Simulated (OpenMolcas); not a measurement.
# [C3H3CuN4]− ([Cu(CN)3(NH3)]-), step by step

Wanted: a series of 10 runs (ROHF/ANO-RCC-MB, CASSCF(9,5)/ANO-RCC-VDZ, CASPT2[IPEA 0](9,5)/ANO-RCC-VDZ, PC-NEVPT2(9,5)/ANO-RCC-VDZ, MC-PDFT[ftBLYP](9,5)/ANO-RCC-VDZ, SC-NEVPT2(9,5)/ANO-RCC-VDZ) of [C3H3CuN4]− ([Cu(CN)3(NH3)]-). 

The calculation is run with OpenMolcas 26.06.

### Step 1. Starting point

[C3H3CuN4]−: 11 atoms, total charge -1, spin state doublet. SMILES: `N#[C][Cu-](<-[NH3])([C]#N)[C]#N`. Geometry: a GFN2-xTB relaxation, a rough one for these elements and not checked as a minimum.

Bond lengths: Cu1–C2 1.874 Å, C2–N3 1.157 Å, Cu1–C4 1.866 Å, C4–N5 1.153 Å, Cu1–C6 1.874 Å, C6–N7 1.157 Å, N8–H9 1.012 Å, N8–H10 1.012 Å, N8–H11 1.012 Å. Angles: Cu1–C2–N3 177.2°, C2–Cu1–C4 99.4°, C2–Cu1–C6 161.2°, C4–Cu1–C6 99.5°, Cu1–C4–N5 179.8°, Cu1–C6–N7 177.2°, H9–N8–H10 108.9°, H9–N8–H11 109.4°, H10–N8–H11 109.0°.

### Step 2. The energy at ROHF/ANO-RCC-MB (DKH2) (run 1)

The input, geom.xyz:

```xyz
11

Cu    -0.000880     0.734280     0.011970
C      1.847420     0.427480    -0.018100
N      2.996410     0.294830    -0.039930
C      0.000700     2.600350    -0.003320
N      0.002630     3.753000    -0.015950
C     -1.849210     0.427830     0.052930
N     -2.997840     0.293820     0.078360
N     -0.000090    -1.875640    -0.009960
H      0.782450    -2.230400     0.525250
H      0.082320    -2.198480    -0.965290
H     -0.863930    -2.227070     0.384020
```

The input, step1.input:

```
>>> EXPORT MOLCAS_PRINT=2

&GATEWAY
  Coord = geom.xyz
  Basis = ANO-RCC-MB
  Group = NoSym

&SEWARD

&SCF
  UHF
  Charge = -1
  Spin = 2
  PrOrbitals = 1

&RASSCF
  FileOrb = $Project.UnaOrb
  Spin = 2
  Nactel = 1 0 0
  Inactive = 39
  Ras2 = 1
  OutOrbitals = Canonical
  OrbListing = Nothing
```

Run with:

```bash
export MOLCAS_MEM=1860
pymolcas step1.input > step1.log
```

What it wrote, cut to the lines that bear on the results:

```text
--- Start Module: gateway ---
[...]
--- Stop Module: gateway /rc=_RC_ALL_IS_WELL_ ---
[...]
      Basis functions           56
[...]
--- Start Module: scf ---
[...]
       Convergence after  28 Iterations
[...]
::    Total SCF energy                              -1986.0971094205
[...]
      Total spin, S                                     0.5102349919
[...]
--- Stop Module: scf /rc=_RC_ALL_IS_WELL_ ---
[...]
--- Start Module: rasscf ---
[...]
      Number of active orbitals                  1
[...]
      Spin quantum number                      0.5
[...]
      Active orbitals                            1
[...]
      Number of CSFs                             1
[...]
      Number of root(s) required                 1
[...]
      Convergence after 12 iterations
[...]
      printout of CI-coefficients larger than  0.05 for root  1
      energy=   -1986.095706
      conf/sym  1     Coeff  Weight
             1  u   1.00000 1.00000
      Natural orbitals and occupation numbers for root  1
      sym 1:   1.000000
      ************************************************************************************************************************
      *                                                    Final results                                                     *
[...]
::    RASSCF root number  1 Total energy:  -1986.09570556
[...]
      Total electronic charge=   79.000000
      Total            charge=   -1.000000
[...]
      Dipole Moment (debye):
      Origin of the operator (angstrom)=   -0.0003    0.7312    0.0079
                   X= -9.8141E-03               Y= -7.8120E+00               Z= -2.1137E-02           Total=  7.8120E+00
      Center of Charge (angstrom)
[...]
--- Stop Module: rasscf /rc=_RC_ALL_IS_WELL_ ---
[...]
```

Run time: 16 s. Hardware: 1 thread of Arm Neoverse V1, shared host; peak memory 0.41 GiB.

### Step 3. The excited states at CASSCF(9,5)/ANO-RCC-VDZ (DKH2, RICD fitting, 5 states averaged) (run 2)

geom.xyz is that of step 2.

The input, step2.inp:

```
* C3H3CuN4 CASSCF

&GATEWAY
 Coord = geom.xyz
 Basis = ANO-RCC-MB
 Group = NoSym

&SEWARD

&RASSCF
 FileOrb = $CurrDir/step1.RasOrb
 Alter = 4
 1 21 36
 1 22 37
 1 23 38
 1 24 39
 Spin = 2
 Nactel = 9 0 0
 Inactive = 35
 Ras2 = 5
 CIRoot = 5 5 1
 OrbListing = Nothing
>>> COPY $Project.RunFile RUNFIL1
>>> COPY $Project.RasOrb INPORB

&GATEWAY
 Coord = geom.xyz
 Basis = ANO-RCC-VDZ
 Group = NoSym
 RICD

&SEWARD
>>> COPY $Project.RunFile RUNFIL2

&EXPBAS

&RASSCF
 FileOrb = $Project.ExpOrb
 Spin = 2
 Nactel = 9 0 0
 Inactive = 35
 Ras2 = 5
 CIRoot = 5 5 1
 OrbListing = Nothing
```

Run with:

```bash
export MOLCAS_MEM=1860
pymolcas step2.inp > step2.log
```

What it wrote, cut to the lines that bear on the results:

```text
[...]
      Basis functions           56
[...]
      Number of active orbitals                  5
[...]
      Spin quantum number                      0.5
[...]
      Active orbitals                            5
[...]
      Number of CSFs                             5
[...]
      Number of root(s) required                 5
[...]
      Convergence after 17 iterations
[...]
      printout of CI-coefficients larger than  0.05 for root  1
      energy=   -1986.094213
      conf/sym  11111     Coeff  Weight
             1  2222u  -0.20817 0.04334
             3  22u22   0.59108 0.34938
             4  2u222  -0.77888 0.60665
[...]
      Natural orbitals and occupation numbers for root  1
      sym 1:   2.000000   1.000000   2.000000   2.000000   2.000000
      Natural orbitals and occupation numbers for root  2
      sym 1:   1.000000   2.000000   2.000000   2.000000   2.000000
      Natural orbitals and occupation numbers for root  3
      sym 1:   2.000000   1.000000   2.000000   2.000000   2.000000
[...]
::    RASSCF root number  1 Total energy:  -1986.09421299
::    RASSCF root number  2 Total energy:  -1986.03365900
[...]
      Basis functions           96
[...]
      Convergence after 18 iterations
[...]
      Natural orbitals and occupation numbers for root  2
      sym 1:   2.000000   1.000000   2.000000   2.000000   2.000000
      Natural orbitals and occupation numbers for root  3
      sym 1:   1.000000   2.000000   2.000000   2.000000   2.000000
      Natural orbitals and occupation numbers for root  4
      sym 1:   2.000000   2.000000   2.000000   1.000000   2.000000
      Natural orbitals and occupation numbers for root  5
      sym 1:   2.000000   2.000000   1.000000   2.000000   2.000000
      ************************************************************************************************************************
      *                                                    Final results                                                     *
[...]
::    RASSCF root number  2 Total energy:  -1986.39972012
::    RASSCF root number  3 Total energy:  -1986.38963583
::    RASSCF root number  4 Total energy:  -1986.38927840
::    RASSCF root number  5 Total energy:  -1986.38833407
[...]
      Dipole Moment (debye):
      Origin of the operator (angstrom)=   -0.0003    0.7312    0.0079
                   X= -7.1781E-03               Y= -8.2698E+00               Z= -3.1774E-02           Total=  8.2699E+00
      Center of Charge (angstrom)
[...]
```

It took 28 s on 1 thread of Arm Neoverse V1, shared host; peak memory 0.41 GiB.

The roots found:

```csv
excited state,energy (eV)
1,1.375
2,1.650
3,1.659
4,1.685
```

Runs 3 to 9 aren't shown in full; the table further down has their settings and results.

### Step 4. The excited states at CASPT2[IPEA 0](9,5)/ANO-RCC-VDZ (DKH2, RICD fitting, ipea shift 0 Eh, pt2 variant RMS, 5 states averaged) (run 10)

geom.xyz is that of step 3.

The input, step10.input:

```
* C3H3CuN4 CASPT2

&GATEWAY
  COORD
  geom.xyz
  BASIS
  ANO-RCC-VDZ
  GROUP
  NoSym
  RICD

&SEWARD

&RASSCF
  FILEORB
  $CurrDir/step2.RasOrb
  SPIN
  2
  NACTEL
  9 0 0
  INACTIVE
  35
  RAS2
  5
  CIROOT
  5 5 1
  ORBLISTING
  Nothing

&CASPT2
  RMULTISTATE
  all
  IPEA
  0
  IMAGINARY
  0.2
  CONVERGENCE
  0.0001
```

Run with:

```bash
export MOLCAS_MEM=1860
pymolcas step10.input > step10.log
```

What it wrote, cut to the lines that bear on the results:

```text
--- Start Module: gateway ---
[...]
--- Stop Module: gateway /rc=_RC_ALL_IS_WELL_ ---
[...]
      Basis functions           96
[...]
--- Start Module: rasscf ---
[...]
      Number of active orbitals                  5
[...]
      Spin quantum number                      0.5
[...]
      Active orbitals                            5
[...]
      Number of CSFs                             5
[...]
      Number of root(s) required                 5
[...]
      Convergence after  4 iterations
[...]
      printout of CI-coefficients larger than  0.05 for root  1
      energy=   -1986.450257
      conf/sym  11111     Coeff  Weight
             2  222u2  -0.42824 0.18339
             3  22u22   0.42071 0.17700
             4  2u222  -0.78236 0.61209
             5  u2222  -0.16227 0.02633
[...]
      Natural orbitals and occupation numbers for root  1
      sym 1:   2.000000   1.000000   2.000000   2.000000   2.000000
      Natural orbitals and occupation numbers for root  2
      sym 1:   1.000000   2.000000   2.000000   2.000000   2.000000
      Natural orbitals and occupation numbers for root  3
      sym 1:   2.000000   2.000000   2.000000   2.000000   1.000000
      Natural orbitals and occupation numbers for root  4
      sym 1:   2.000000   2.000000   2.000000   1.000000   2.000000
      Natural orbitals and occupation numbers for root  5
      sym 1:   2.000000   2.000000   1.000000   2.000000   2.000000
      ************************************************************************************************************************
      *                                                    Final results                                                     *
[...]
::    RASSCF root number  1 Total energy:  -1986.45025721
::    RASSCF root number  2 Total energy:  -1986.39972009
[...]
      Total electronic charge=   79.000000
      Total            charge=   -1.000000
[...]
      Dipole Moment (debye):
      Origin of the operator (angstrom)=   -0.0003    0.7312    0.0079
                   X= -7.1769E-03               Y= -8.2699E+00               Z= -3.1774E-02           Total=  8.2700E+00
      Center of Charge (angstrom)
[...]
--- Stop Module: rasscf /rc=_RC_ALL_IS_WELL_ ---
[...]
--- Start Module: caspt2 ---
[...]
::    RMS-CASPT2 Root  2     Total energy:  -1987.54384818
::    RMS-CASPT2 Root  3     Total energy:  -1987.53029879
::    RMS-CASPT2 Root  4     Total energy:  -1987.53018732
::    RMS-CASPT2 Root  5     Total energy:  -1987.52997796
[...]
```

Wall time 19 s (1 thread of Arm Neoverse V1, shared host); peak memory 0.16 GiB.

The roots found:

| excited state | energy (eV) |
| --- | --- |
| 1 | 2.065 |
| 2 | 2.434 |
| 3 | 2.437 |
| 4 | 2.443 |

### Step 5. The series

```csv
run,level,integral approximation,task,energy (Eh),wall time
1,ROHF/ANO-RCC-MB (DKH2),none,energy,-1986.095706,16 s
2,"CASSCF(9,5)/ANO-RCC-VDZ (DKH2, RICD fitting, 5 states averaged)",RICD,excited,-1986.450257,28 s
3,"CASSCF(9,5)/ANO-RCC-VDZ (DKH2, RICD fitting, multiplet size 2, 5 states averaged)",RICD,magnetism,-1986.450257,10 s
4,"CASPT2[IPEA 0](9,5)/ANO-RCC-VDZ (DKH2, RICD fitting, ipea shift 0 Eh, multiplet size 2, pt2 variant SS, 5 states averaged)",RICD,magnetism,-1987.619690,21 s
5,"PC-NEVPT2(9,5)/ANO-RCC-VDZ (DKH2, RICD fitting, pt2 variant QD-PC-NEVPT2, 5 states averaged)",RICD,excited,-1987.580926,14 s
6,"MC-PDFT[ftBLYP](9,5)/ANO-RCC-VDZ (DKH2, RICD fitting, 5 states averaged)",RICD,excited,-1990.405926,19 s
7,"CASPT2[IPEA 0](9,5)/ANO-RCC-VDZ (DKH2, RICD fitting, ipea shift 0 Eh, pt2 variant SS)",RICD,energy,-1987.622771,13 s
8,"SC-NEVPT2(9,5)/ANO-RCC-VDZ (DKH2, RICD fitting, pt2 variant SC-NEVPT2)",RICD,energy,-1987.583600,11 s
9,"CASPT2[IPEA 0](9,5)/ANO-RCC-VDZ (DKH2, RICD fitting, ipea shift 0 Eh, pt2 variant XDW, 5 states averaged, sigma2 shift 0.3)",RICD,excited,-1987.628763,24 s
10,"CASPT2[IPEA 0](9,5)/ANO-RCC-VDZ (DKH2, RICD fitting, ipea shift 0 Eh, pt2 variant RMS, 5 states averaged)",RICD,excited,-1987.619741,19 s
```

### Step 6. Results

| quantity | value |
| --- | --- |
| run 10, CASPT2[IPEA 0](9,5)/ANO-RCC-VDZ: energy of the lowest of 5 roots | -1987.61974 Eh |
| run 10, CASPT2[IPEA 0](9,5)/ANO-RCC-VDZ: lowest excitation energy within this active space | 2.07 eV |

What this shows: In run 1 the basis is minimal, so the values are rough. All runs together took 2.9 min, the longest 28 s.
